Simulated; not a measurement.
A first try at energies of removing a hydrogen of AlGeH4NO, SMILES [NH2][Al]1[O][GeH2]1, using the Python package of the program (0.2.0).

`bde_algeh4no.py`:
```python
import dft as az
from ase import Atoms

SETTINGS = {
    "basis": "def2-SVPD",
    "xc": "cam_b3lyp",
}


def energy_of(molecule, charge=0, unpaired=0):
    calc = (
        molecule.calculation()
        .basis(gaussian=SETTINGS["basis"])
        .functional(SETTINGS["xc"])
    )
    if charge:
        calc = calc.charge(charge)
    if unpaired:
        calc = calc.spin("collinear", total=unpaired)
    report = calc.run(nproc=4, threads=1, pin="off").report
    if report["published_state_doubts"]:
        print("  doubts:", report["published_state_doubts"])
    return report["free_energy_ev"]

def without(molecule, index):
    rest = az.Crystal.molecule()
    for i, site in enumerate(molecule.cartesian_sites):
        if i != index:
            rest = rest.atom(site.symbol, site.position_ang)
    return rest

atoms = Atoms(["N", "Al", "O", "Ge", "H", "H", "H", "H"], positions=[
    (-1.0748, 1.9002, -0.1897),
    (0.208, 0.5855, -0.0365),
    (1.2939, -0.4381, 0.9676),
    (0.5603, -1.7906, 0.1413),
    (-0.6362, 2.8537, -0.0893),
    (-1.4569, 1.934, -1.1921),
    (1.4771, -2.5026, -0.8404),
    (-0.2792, -2.5993, 1.1833),
])
mol = az.Crystal.molecule_from_ase(atoms)

whole = energy_of(mol, 0)
hydrogen = energy_of(az.Crystal.molecule().atom("H", (0, 0, 0)), 0, 1)
print(f"E(molecule) = {whole:.5f} eV, E(H) = {hydrogen:.5f} eV")
for index in [5, 7]:
    radical = energy_of(without(mol, index), 0, 1)
    print(f"H{index}: homolysis {(radical + hydrogen - whole):.3f} eV")
    anion = energy_of(without(mol, index), -1)
    print(f"H{index}: loss of a proton {(anion - whole):.3f} eV")
```

```console
$ python bde_algeh4no.py
Traceback (most recent call last):
  File "bde_algeh4no.py", line 44, in <module>
    whole = energy_of(mol, 0)
  File "bde_algeh4no.py", line 20, in energy_of
    report = calc.run(nproc=4, threads=1, pin="off").report
             ~~~~~~~~^^^^^^^^^^^^^^^^^^^^^^^^^^^^^^^
TypeError: Calculation.run() got an unexpected keyword argument 'nproc'
$ echo $?
1
```

Find the fault and give the corrected script.

The fault: run() has no such keyword. Mended:

```diff
--- before
+++ after
@@ -19,3 +19,3 @@
         calc = calc.spin("collinear", total=unpaired)
-    report = calc.run(nproc=4, threads=1, pin="off").report
+    report = calc.run(threads=1, pin="off").report
     if report["published_state_doubts"]:
```

The mended script runs so:

`python bde_algeh4no.py` gives:
```text
E(molecule) = -66708.17632 eV, E(H) = -13.54842 eV
H5: homolysis 4.932 eV
H5: loss of a proton 15.942 eV
H7: homolysis 3.270 eV
H7: loss of a proton 15.777 eV
```

Reading the output:
- Total energies depend on the basis set; only differences at equal settings carry meaning.
- The geometry is a force-field or estimated start, not a minimum of this method, and the basis set is short of its limit. All parts are taken at fixed geometry, without zero-point energy.
- The expectation value of S² is noticeably off S(S+1) in at least one run, so that state is spin-contaminated.
- The whole script took 78 s on 1 thread of Arm Neoverse V1 (shared host), peak memory 0.6 GiB.
